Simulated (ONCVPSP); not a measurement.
# Te: generating and testing an ONCV potential

Aim: build the potential from the settings below, then test how well it stands in for the atom: other configurations, scattering, ghost states and the plane-wave cutoff that it needs.

Method: ONCVPSP 4.0.1, Wu-Cohen, fully relativistic.

### Step 1. The design

Typed settings, in words:

| Item | Value |
| --- | --- |
| element | tellurium (Te, Z = 52) |
| type | optimised norm-conserving Vanderbilt (ONCV) |
| frozen core | [Kr] |
| valence charge | 16 |
| reference configuration | 4d10 5s2 5p4 |
| partial waves | 5s: rc 1.95 bohr, ncon 4, nbas 7, qcut 3 1/bohr, 1 projector; 5p: rc 1.70 bohr, ncon 3, nbas 7, qcut 4 1/bohr, 1 projector; 4d: rc 1.15 bohr, ncon 3, nbas 7, qcut 11 1/bohr, local |
| local potential | the d channel |
| core correction | polynomial model core, fcfact 0.15 |

The outer shells as boxes (Hund's rule for the drawing; the calculation is spin-unpolarised):

```
[Kr] core
4d [↑↓][↑↓][↑↓][↑↓][↑↓]
5s [↑↓]
5p [↑↓][↑ ][↑ ]
```

### Step 2. Generating the potential

Contents of Te.dat:

```
# ATOM AND REFERENCE CONFIGURATION
# atsym  z   nc   nv     iexc    psfile
  Te 52.00    8    3  -118130      upf
#
#   n    l    f
    1    0    2.00
    2    0    2.00
    2    1    6.00
    3    0    2.00
    3    1    6.00
    3    2   10.00
    4    0    2.00
    4    1    6.00
    4    2   10.00
    5    0    2.00
    5    1    4.00
#
# PSEUDOPOTENTIAL AND OPTIMIZATION
# lmax
    2
#
#   l,   rc,      ep,       ncon, nbas, qcut
    0    1.95    0.00    4    7    3.00
    1    1.70    0.00    3    7    4.00
    2    1.15    0.00    3    7   11.00
#
# LOCAL POTENTIAL
# lloc, lpopt,  rc(5),   dvloc0
    2    5    1.15    0.00
#
# VANDERBILT-KLEINMAN-BYLANDER PROJECTORs
# l, nproj, debl
    0    1    0.90
    1    1    0.70
    2    0    1.20
#
# MODEL CORE CHARGE
# icmod, fcfact, rcfact
    1    0.15    0.00
#
# LOG DERIVATIVE ANALYSIS
# epsh1, epsh2, depsh
   -3.00    5.00    0.02
#
# OUTPUT GRID
# rlmax, drl
    6.00    0.01
#
# TEST CONFIGURATIONS
# ncnf
    4
# nvcnf
#   n    l    f
    3
    4    2   10.00
    5    0    2.00
    5    1    3.00
#
    3
    4    2   10.00
    5    0    2.00
    5    1    2.00
#
    3
    4    2   10.00
    5    0    2.00
    5    1    1.00
#
    3
    4    2    9.00
    5    0    2.00
    5    1    4.00
#
```

Started as:

```console
$ oncvpspr.x < Te.dat > Te.out
```

Output in Te.out (without the consistency checks and plot data):

```text
ONCVPSP  (Optimized Norm-Conservinng Vanderbilt PSeudopotential)
relativistic version 4.0.1

#   n    l    f        energy (Ha)
    1    0    2.00    -1.1613803D+03
    2    0    2.00    -1.7803580D+02
    2    1    6.00    -1.5674564D+02    -1.6683434D+02
    3    0    2.00    -3.5423147D+01
    3    1    6.00    -2.8934407D+01    -3.0814216D+01
    3    2   10.00    -2.0399904D+01    -2.0792998D+01
    4    0    2.00    -6.0287622D+00
    4    1    6.00    -4.0861470D+00    -4.4442639D+00
    4    2   10.00    -1.5046177D+00    -1.5586286D+00
    5    0    2.00    -5.5655565D-01
    5    1    4.00    -2.1014215D-01    -2.3972718D-01

Reference configufation results
  iterations    26
  all-electron total energy (Ha)   -6.79602880D+03

Begin loop to  construct optimized pseudo wave functions
and semi-local pseudopoentials for all angular momenta

Calculating optimized projector #   1

 for l=   0

    Fraction of norm inside rc  0.472015
    Optimizing pswf for qcut=   3.00 a_B^-1,  ecut=   4.51 Ha
    Residual kinetic energy error=  1.70D-02 Ha

    Energy error per electron        Cutoff
         Ha          eV             Ha
         0.01000     0.27211        5.49
         0.00100     0.02721       25.19
         0.00010     0.00272       31.68
         0.00001     0.00027       39.21

Calculating optimized projector #   1

 for l=   1

    Fraction of norm inside rc  0.138349
    Optimizing pswf for qcut=   4.01 a_B^-1,  ecut=   8.05 Ha
    Residual kinetic energy error=  4.18D-04 Ha

    Energy error per electron        Cutoff
         Ha          eV             Ha
         0.01000     0.27211        2.47
         0.00100     0.02721        6.93
         0.00010     0.00272       47.35
         0.00001     0.00027       95.88

Calculating optimized projector #   1

 for l=   1

    Fraction of norm inside rc  0.167008
    Optimizing pswf for qcut=   4.01 a_B^-1,  ecut=   8.05 Ha
    Residual kinetic energy error=  5.98D-04 Ha

    Energy error per electron        Cutoff
         Ha          eV             Ha
         0.01000     0.27211        3.35
         0.00100     0.02721        7.43
         0.00010     0.00272       16.52
         0.00001     0.00027       57.38

Calculating optimized projector #   1

 for l=   2

    Fraction of norm inside rc  0.719265
    Optimizing pswf for qcut=  11.00 a_B^-1,  ecut=  60.53 Ha
    Residual kinetic energy error=  1.35D-05 Ha

    Energy error per electron        Cutoff
         Ha          eV             Ha
         0.01000     0.27211       39.20
         0.00100     0.02721       47.78
         0.00010     0.00272       54.83
         0.00001     0.00027       64.75

Calculating optimized projector #   1

 for l=   2

    Fraction of norm inside rc  0.730368
    Optimizing pswf for qcut=  11.00 a_B^-1,  ecut=  60.53 Ha
    Residual kinetic energy error=  1.62D-05 Ha

    Energy error per electron        Cutoff
         Ha          eV             Ha
         0.01000     0.27211       39.75
         0.00100     0.02721       48.30
         0.00010     0.00272       55.37
         0.00001     0.00027       70.08

Construct Vanderbilt / Kleinmman-Bylander projectors

 Orthonormal scalar projector coefficients, l =  1
  4.7341E+00  7.2884E-03

 Orthonormal spin-orbit projector coefficients, l =  1
 -3.6640E-01  1.8834E-01

 Orthonormal scalar projector coefficients, l =  2

 Orthonormal spin-orbit projector coefficients, l =  2

Model core correction analysis
  based on d2Exc/dn_idn_j

d2excae - all-electron derivatives

   -2.034373D-02   -4.793370D-03   -2.272185D-03
   -4.963945D-03   -9.316987D-03   -4.936678D-03
   -2.433398D-03   -5.246315D-03   -2.905985D-03

d2excps - pseudofunction derivatives with no core correction

   -3.969257D-02   -7.539670D-03   -3.304541D-03
   -7.799242D-03   -1.261311D-02   -6.739968D-03
   -3.549904D-03   -7.211360D-03   -3.953467D-03

rms 2nd derivative error    6.760554E-03

Polynomial model core charge

d2excps - pseudofunction derivatives with core correction

   -3.099532D-02   -6.510640D-03   -2.904353D-03
   -6.769962D-03   -1.186082D-02   -6.375018D-03
   -3.149499D-03   -6.846048D-03   -3.770690D-03

rms 2nd derivative error    3.835887E-03

Pseudoatom total energy  -95.144110

Diagnostic tests using Vanderbilt-Kleinman-Bylander pseudopotentials
  relativistic with J = L +/- 1/2 projectors

   l  kap   rcore       rmatch      e in        delta e    norm test   slope test

   0  -1   1.9527258   2.0120148  -0.5565557  -0.0000033   0.9999993   1.0000152

   1  -2   1.7017185   1.7533863  -0.2101421  -0.0000611   0.9998480   1.0003269
   1   1   1.7017185   1.7533863  -0.2397272  -0.0000239   0.9999460   1.0002321

   2  -3   1.1535036   1.1885265  -1.5046177  -0.0214102   1.0039558   0.9911272
   2   2   1.1535036   1.1885265  -1.5586286   0.0326006   0.9939156   1.0131569

Diagnostic tests using Vanderbilt-Kleinman-Bylander pseudopotentials
  relativistic with scalar and spin-orbit non-local projectors

   l  kap   rcore       rmatch      e in        delta e    norm test   slope test

   0  -1   1.9527258   2.0120148  -0.5565557  -0.0000033   0.9999993   1.0000152

   1  -2   1.7017185   1.7533863  -0.2101421  -0.0000611   0.9998480   1.0003269
   1   1   1.7017185   1.7533863  -0.2397272  -0.0000239   0.9999460   1.0002321

   2  -3   1.1535036   1.1885265  -1.5046177  -0.0214102   1.0039558   0.9911272
   2   2   1.1535036   1.1885265  -1.5586286   0.0326006   0.9939156   1.0131569

Ghost test for J = L + 1/2

 Testing for bound ghosts
   n   l    E NL Schr. Eq   E Basis Diag.   E Cutoff

       0                       -8.219595     32.90  WARNING - GHOST(-)
   1   0       -0.556559       -0.555527     32.90

       1                       -3.063296     52.40  WARNING - GHOST(-)
   2   1       -0.210203       -0.184941     52.40

 Testing for highly-localized positive-energy ghosts
       l    <radius>/rc     E Basis Diag.   E Cutoff

Ghost test for J = L - 1/2

 Testing for bound ghosts
   n   l    E NL Schr. Eq   E Basis Diag.   E Cutoff

       0                       -8.219595     32.90  WARNING - GHOST(-)
   1   0       -0.556559       -0.555527     32.90

       1                       -2.755943     52.40  WARNING - GHOST(-)
   2   1       -0.239751       -0.219783     52.40

 Testing for highly-localized positive-energy ghosts
       l    <radius>/rc     E Basis Diag.   E Cutoff

Test configuration 0

   n   l kap    f        eae           eps        diff
   1   0  -1  2.0000-1161.38033302
   2   0  -1  2.0000 -178.03579789
   2   1  -2  4.0000 -156.74564342
   2   1   1  2.0000 -166.83433989
   3   0  -1  2.0000  -35.42314747
   3   1  -2  4.0000  -28.93440662
   3   1   1  2.0000  -30.81421626
   3   2  -3  6.0000  -20.39990375
   3   2   2  4.0000  -20.79299772
   4   0  -1  2.0000   -6.02876225
   4   1  -2  4.0000   -4.08614696
   4   1   1  2.0000   -4.44426393
   4   2  -3  6.0000   -1.50461771   -1.52602794   -2.14E-02
   4   2   2  4.0000   -1.55862858   -1.52602795    3.26E-02
   5   0  -1  2.0000   -0.55655565   -0.55655896   -3.31E-06
   5   1  -2  2.6667   -0.21014215   -0.21020329   -6.11E-05
   5   1   1  1.3333   -0.23972718   -0.23975111   -2.39E-05

    Total energies and differences
      AE_ref= -6.79602880E+03  AE_tst= -6.79602880E+03  dif=  0.00E+00
      PS_ref= -9.51441096E+01  PS_tst= -9.51441096E+01  dif= -5.68E-14
      PSP excitation error=  5.68E-14

Test configuration 1

   n   l kap    f        eae           eps        diff
   1   0  -1  2.0000-1161.71798484
   2   0  -1  2.0000 -178.37179087
   2   1  -2  4.0000 -157.08181704
   2   1   1  2.0000 -167.17058911
   3   0  -1  2.0000  -35.75841354
   3   1  -2  4.0000  -29.26967833
   3   1   1  2.0000  -31.14952515
   3   2  -3  6.0000  -20.73517426
   3   2   2  4.0000  -21.12827905
   4   0  -1  2.0000   -6.36261569
   4   1  -2  4.0000   -4.41978595
   4   1   1  2.0000   -4.77799974
   4   2  -3  6.0000   -1.83720312   -1.85649725   -1.93E-02
   4   2   2  4.0000   -1.89131198   -1.85649725    3.48E-02
   5   0  -1  2.0000   -0.86421454   -0.86399614    2.18E-04
   5   1  -2  2.0000   -0.49381992   -0.49379690    2.30E-05
   5   1   1  1.0000   -0.52844670   -0.52835430    9.24E-05

    Total energies and differences
      AE_ref= -6.79602880E+03  AE_tst= -6.79566932E+03  dif=  3.59E-01
      PS_ref= -9.51441096E+01  PS_tst= -9.47846166E+01  dif=  3.59E-01
      PSP excitation error= -1.03E-05

Test configuration 2

   n   l kap    f        eae           eps        diff
   1   0  -1  2.0000-1162.10792994
   2   0  -1  2.0000 -178.75855738
   2   1  -2  4.0000 -157.46891421
   2   1   1  2.0000 -167.55782865
   3   0  -1  2.0000  -36.14372541
   3   1  -2  4.0000  -29.65499669
   3   1   1  2.0000  -31.53492074
   3   2  -3  6.0000  -21.12050705
   3   2   2  4.0000  -21.51363423
   4   0  -1  2.0000   -6.74495339
   4   1  -2  4.0000   -4.80163853
   4   1   1  2.0000   -5.16006718
   4   2  -3  6.0000   -2.21698159   -2.23270876   -1.57E-02
   4   2   2  4.0000   -2.27127559   -2.23270877    3.86E-02
   5   0  -1  2.0000   -1.20649034   -1.20592783    5.63E-04
   5   1  -2  1.3333   -0.81027560   -0.81007889    1.97E-04
   5   1   1  0.6667   -0.85026899   -0.84993833    3.31E-04

    Total energies and differences
      AE_ref= -6.79602880E+03  AE_tst= -6.79500718E+03  dif=  1.02E+00
      PS_ref= -9.51441096E+01  PS_tst= -9.41226138E+01  dif=  1.02E+00
      PSP excitation error=  1.26E-04

Test configuration 3

   n   l kap    f        eae           eps        diff
   1   0  -1  2.0000-1162.54196547
   2   0  -1  2.0000 -179.18769846
   2   1  -2  4.0000 -157.89855398
   2   1   1  2.0000 -167.98768616
   3   0  -1  2.0000  -36.57055745
   3   1  -2  4.0000  -30.08183540
   3   1   1  2.0000  -31.96188386
   3   2  -3  6.0000  -21.54738355
   3   2   2  4.0000  -21.94054678
   4   0  -1  2.0000   -7.16698225
   4   1  -2  4.0000   -5.22286067
   4   1   1  2.0000   -5.58164388
   4   2  -3  6.0000   -2.63498299   -2.64562189   -1.06E-02
   4   2   2  4.0000   -2.68955776   -2.64562189    4.39E-02
   5   0  -1  2.0000   -1.57449120   -1.57354503    9.46E-04
   5   1  -2  0.6667   -1.15108610   -1.15068452    4.02E-04
   5   1   1  0.3333   -1.19680945   -1.19614886    6.61E-04

    Total energies and differences
      AE_ref= -6.79602880E+03  AE_tst= -6.79401396E+03  dif=  2.01E+00
      PS_ref= -9.51441096E+01  PS_tst= -9.31297569E+01  dif=  2.01E+00
      PSP excitation error=  4.91E-04

Test configuration 4

psatom_r: WARNING lschvkbb convergence error n,l,kap,iter=   2   1  -2

1
ea(ii),et,emin,emax -5.090476E-01 -5.183691E-01 -5.183691E-01 -5.183691E-01
run_config_r: WARNING for fully non-local PS atom,
 WARNING no output for configuration 5
```

Wall time 4.9 s (1 thread, shared host).

Densities times 4π (e/bohr³); a dash where the program caps the true core:

| r (bohr) | pseudo valence | true core | model core |
| --- | --- | --- | --- |
| 0.098 | 0.1621 | – | 15 |
| 0.292 | 6.121 | – | 14.7 |
| 0.488 | 20.59 | 85.71 | 13.35 |
| 0.682 | 24.28 | 32.19 | 10.66 |
| 0.878 | 16.24 | 14.37 | 7.112 |
| 1.072 | 8.562 | 5.126 | 3.8 |
| 1.268 | 4.423 | 1.598 | 1.52 |
| 1.463 | 2.52 | 0.4735 | 0.4734 |
| 1.658 | 1.64 | 0.1369 | 0.1369 |
| 1.852 | 1.163 | 0.03938 | 0.03938 |
| 2.047 | 0.8489 | 0.01126 | 0.01126 |
| 2.242 | 0.6254 | 0.003223 | 0.003223 |
| 2.438 | 0.4596 | 0.0009206 | 0.0009206 |

### Step 3. Transferability, from the output's test configurations

1 test gave no usable energy difference (4d9 5s2 5p4).

The tests as a table, with energies relative to 4d10 5s2 5p4.

```tsv
valence configuration	charge	ΔE all-electron (eV)	error AE − PS (meV)
4d10 5s2 5p3	+1	9.782	-0.3
4d10 5s2 5p2	+2	27.800	+3.4
4d10 5s2 5p1	+3	54.827	+13
```

### Step 4. Logarithmic derivatives

Taken from the files of the generation run. The phase is arctan(r·R′/R) of the radial function R, unwrapped, with energies in Ha. A pole is an energy at which the radial function vanishes at the test radius. The pseudo phase is shifted by a multiple of π to meet the all-electron one at the reference energy. Levels narrower than the energy grid can be missing from the poles. The last column is the largest difference on the grid between −0.5 and +0.5 Ha.

| channel | radius (bohr) | reference (Ha) | poles AE | poles PS | window around the reference with phases within 0.05 rad (Ha) | largest difference near zero (rad) |
| --- | --- | --- | --- | --- | --- | --- |
| s | 1.98 | -0.56 | 1.31 | 1.01, 3.76 | below 1.2 | 0.012 |
| p3/2 | 1.72 | -0.21 | 4.17 | 3.17 | -2.8 to 2.4 | 0.012 |
| p1/2 | 1.72 | -0.24 | 3.84 | -2.72, 3.17 | -2.4 to 3.3 | 0.006 |
| d5/2 | 1.17 | -1.50 | 0.89 | 0.86 | the whole range | 0.005 |
| d3/2 | 1.17 | -1.56 | 0.76 | 0.86 | the whole range | 0.009 |

Phases (rad) along the scan:

| E (Ha) | p3/2 AE | p3/2 PS | s AE | s PS |
| --- | --- | --- | --- | --- |
| -2.98 | 1.295 | 1.474 | 1.215 | 1.208 |
| -2.54 | 1.239 | 1.249 | 1.144 | 1.134 |
| -2.10 | 1.173 | 1.166 | 1.022 | 1.009 |
| -1.66 | 1.084 | 1.073 | 0.775 | 0.757 |
| -1.22 | 0.948 | 0.938 | 0.184 | 0.165 |
| -0.78 | 0.715 | 0.708 | -0.691 | -0.694 |
| -0.34 | 0.289 | 0.287 | -1.149 | -1.150 |
| 0.10 | -0.330 | -0.335 | -1.349 | -1.356 |
| 0.54 | -0.823 | -0.842 | -1.457 | -1.475 |
| 0.98 | -1.097 | -1.125 | -1.528 | -1.565 |
| 1.42 | -1.252 | -1.286 | -1.583 | -1.665 |
| 1.86 | -1.349 | -1.389 | -1.632 | -1.889 |
| 2.30 | -1.415 | -1.462 | -1.680 | -3.831 |
| 2.74 | -1.464 | -1.520 | -1.737 | -4.516 |
| 3.18 | -1.503 | -1.572 | -1.813 | -4.637 |
| 3.62 | -1.536 | -1.623 | -1.938 | -4.697 |
| 4.06 | -1.564 | -1.681 | -2.201 | -4.742 |
| 4.50 | -1.591 | -1.758 | -2.918 | -4.782 |
| 4.94 | -1.617 | -1.881 | -3.880 | -4.825 |

### Step 5. Convergence and ghost test

Read off the output, the cutoffs (Ha) at which the residual kinetic energy of the hardest occupied pseudo-wave falls to 1 and 0.1 mHa per electron: 48 Ha and 55 Ha.

The program's own ghost test: GHOST(-) flagged for s at -223.7 eV, p3/2 at -83.4 eV, p1/2 at -75.0 eV; no localised positive-energy state flagged.

Cutoff (Ha) at which the first wave of each channel reaches a given error (Ha per electron):

| error | s | p | d |
| --- | --- | --- | --- |
| 1.0e-02 | 5.5 | 2.5 | 39.2 |
| 3.2e-03 | 13.1 | 5.3 | 43.8 |
| 1.0e-03 | 25.2 | 6.9 | 47.8 |
| 3.2e-04 | 28.8 | 10.1 | 51.6 |
| 1.0e-04 | 31.7 | 47.4 | 54.8 |
| 3.2e-05 | 34.1 | 61.6 | 58.1 |
| 1.0e-05 | 39.2 | 95.9 | 64.7 |

### Step 6. What came out

```
                                                quantity                                                  value
  cutoffs for 1 and 0.1 mHa per electron, occupied waves                                        48 Ha and 55 Ha
                                            bound ghosts  s at -223.67 eV, p3/2 at -83.36 eV, p1/2 at -74.99 eV
                                          GHOST(+) flags                                     none at low energy
                       largest miss of a reference level                                           887 meV (4d)
                            largest test error (AE − PS)            +13 meV, for 4d10 5s2 5p1 (1 test unsolved)
largest phase difference near zero energy, channels read                                              0.012 rad
 rms error of d²Exc/dn², without and with the model core                                      6.76 and 3.84 mHa
```

It has a bound ghost (s, p3/2, p1/2), a state that the atom doesn't have, and that rules the file out. Already in the reference configuration the 4d level is off by 887 meV: its channel is the local one, which carries no spin-orbit splitting. By total energies transferability is good where solved: the largest error is 13 meV on 54.8 eV, for 4d10 5s2 5p1. Atomic tests can pass in spite of a ghost, since they solve only for the levels asked. Of the tests 1 gave no usable energy difference, which is a warning in itself. It counts as hard, with 48 Ha needed at the looser tolerance. At the looser tolerance the 4d wave is the slowest; 5s needs 25 Ha. Near zero energy the phases of the channels with partial waves agree within 0.012 rad. The pseudo curves have a pole with no partner nearby in the atom's: p1/2 at -2.72 Ha. These are tests on the free atom; a crystal test is still owed.
